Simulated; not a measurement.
**ZrBrCl3 (ZrBrCl3): geometry optimisation**

The task: find the minimum of ZrBrCl3 (ZrBrCl3) nearest to the start.

Method: RHF/def2-SVP; program: unnamed code.

### 1 Where the work starts

5 atoms, charge 0, spin multiplicity 1.

Atoms are counted from 1 here; the program's logs count them from 0.

Bond lengths: Zr1–Br2 2.484 Å, Zr1–Cl3 2.333 Å, Zr1–Cl4 2.333 Å, Zr1–Cl5 2.333 Å. Angles: Br2–Zr1–Cl3 109.3°, Br2–Zr1–Cl4 109.3°, Br2–Zr1–Cl5 109.3°, Cl3–Zr1–Cl4 109.6°, Cl3–Zr1–Cl5 109.6°, Cl4–Zr1–Cl5 109.6°.

Geometry (Å):

```xyz
5

Zr   -0.00015    0.00020   -0.03358
Br    0.00746   -0.01472    2.45012
Cl    2.19910    0.01063   -0.81222
Cl   -1.10818    1.90864   -0.79069
Cl   -1.09822   -1.90476   -0.81363
```

### 2 Relaxation

input.yaml reads:

```yaml
crystal:
  periodic: [false, false, false]
  atoms:
    - { symbol: Zr, position_ang: [-0.000147, 0.000199, -0.033578] }
    - { symbol: Br, position_ang: [0.007457, -0.014719, 2.450119] }
    - { symbol: Cl, position_ang: [2.199096, 0.010625, -0.812217] }
    - { symbol: Cl, position_ang: [-1.108181, 1.90864, -0.790693] }
    - { symbol: Cl, position_ang: [-1.098224, -1.904756, -0.81363] }
basis:
  gaussian: { orbitals: def2-SVP }
hamiltonian:
  xc: hf
output:
  forces: true
relax:
  f_tol: 0.003
  max_steps: 120
```

Command:

```sh
$ dft run input.yaml --threads 1 --pin off --max-ram 2560MiB --backend cpu --events-out ev --progress --plain --runs-dir out
```

Standard output, shortened:

```text
Warning: RAYON_NUM_THREADS=1 ignored (pool sized by the plan → 1); use --threads N
[...]
Functional definition: HF
[...]
1189 factors; integrals over basis functions are off by at most 2.1e-4 eV
[...]
mean field -108764.74393467 eV, -3997.0306162077 hartree, gradient 5.2e-5 eV, S^2 0.000000; 0 other end points of the search recorded, 0 dependent functions left out
[...]
reference -108764.74393467 eV, -3997.0306162077 hartree; 49, 49 occupied and 68, 68 virtual orbitals, 1189 factors
relax step   1: F+E_penalty+E_count = -108764.74393467 eV  Δ(F+E_penalty+E_count) = +0.000e0 eV  max|allowed force component| = 3.489e-1 eV/Å  Δτ_max = 0.0000 Å  (37 SCF iters, accepted)
[...]
relax step   3: F+E_penalty+E_count = -108764.75297449 eV  Δ(F+E_penalty+E_count) = -8.035e-3 eV  max|allowed force component| = 2.188e-2 eV/Å  Δτ_max = 0.0217 Å  (37 SCF iters, accepted)
[...]
relax step   4: F+E_penalty+E_count = -108764.75299150 eV  Δ(F+E_penalty+E_count) = -1.700e-5 eV  max|allowed force component| = 1.627e-3 eV/Å  Δτ_max = 0.0011 Å  (28 SCF iters, accepted)
1189 factors; integrals over basis functions are off by at most 2.2e-4 eV
mean field -108764.75299150 eV, -3997.0309490400 hartree, gradient 1.7e-5 eV, S^2 0.000000; 1 other end points of the search recorded, 0 dependent functions left out
[...]
reference -108764.75299150 eV, -3997.0309490400 hartree; 49, 49 occupied and 68, 68 virtual orbitals, 1189 factors
Total energy: -108764.75299150 eV, -3997.0309490400 hartree
Atom 0 at    -0.000086     0.000167    -0.028183 Å, force     0.000004    -0.000005     0.000795 eV/Å
Atom 1 at     0.007559    -0.014889     2.478356 Å, force    -0.000007     0.000010    -0.001627 eV/Å
Atom 2 at     2.206648     0.010712    -0.823425 Å, force     0.001585     0.000003     0.000271 eV/Å
Atom 3 at    -1.112055     1.915144    -0.801867 Å, force    -0.000795     0.001367     0.000288 eV/Å
Atom 4 at    -1.102065    -1.911146    -0.824881 Å, force    -0.000787    -0.001375     0.000272 eV/Å
Dipole moment:     0.000051    -0.000102     0.016939 e Å
```

Run time: 14 s. Hardware: 1 thread of Intel Xeon 6975P-C (Granite Rapids), shared host; peak memory 0.32 GiB.

Energy and force along the way:

| step | energy from step 1 (eV) | largest force component (eV/Å) |
| --- | --- | --- |
| 1 | 0.0000 | 0.3489 |
| 2 | -0.0010 | 0.3824 |
| 3 | -0.0090 | 0.0219 |
| 4 | -0.0091 | 0.0016 |

Bonds that changed most:

| bond | before (Å) | after (Å) | change (Å) |
| --- | --- | --- | --- |
| Zr1–Br2 | 2.484 | 2.507 | +0.023 |
| Zr1–Cl3 | 2.333 | 2.346 | +0.013 |
| Zr1–Cl4 | 2.333 | 2.346 | +0.013 |
| Zr1–Cl5 | 2.333 | 2.346 | +0.013 |

### 3 What came out

```
             quantity      value
        energy gained  0.0091 eV
root mean square move    0.017 Å
        dipole moment     0.08 D
```

**Reading.** Bond lengths: Zr1–Br2 2.507 Å, Zr1–Cl3 2.346 Å, Zr1–Cl4 2.346 Å, Zr1–Cl5 2.346 Å. Angles: Br2–Zr1–Cl3 109.6°, Br2–Zr1–Cl4 109.6°, Br2–Zr1–Cl5 109.6°, Cl3–Zr1–Cl4 109.3°, Cl3–Zr1–Cl5 109.3°, Cl4–Zr1–Cl5 109.3°. No frequencies were computed here.
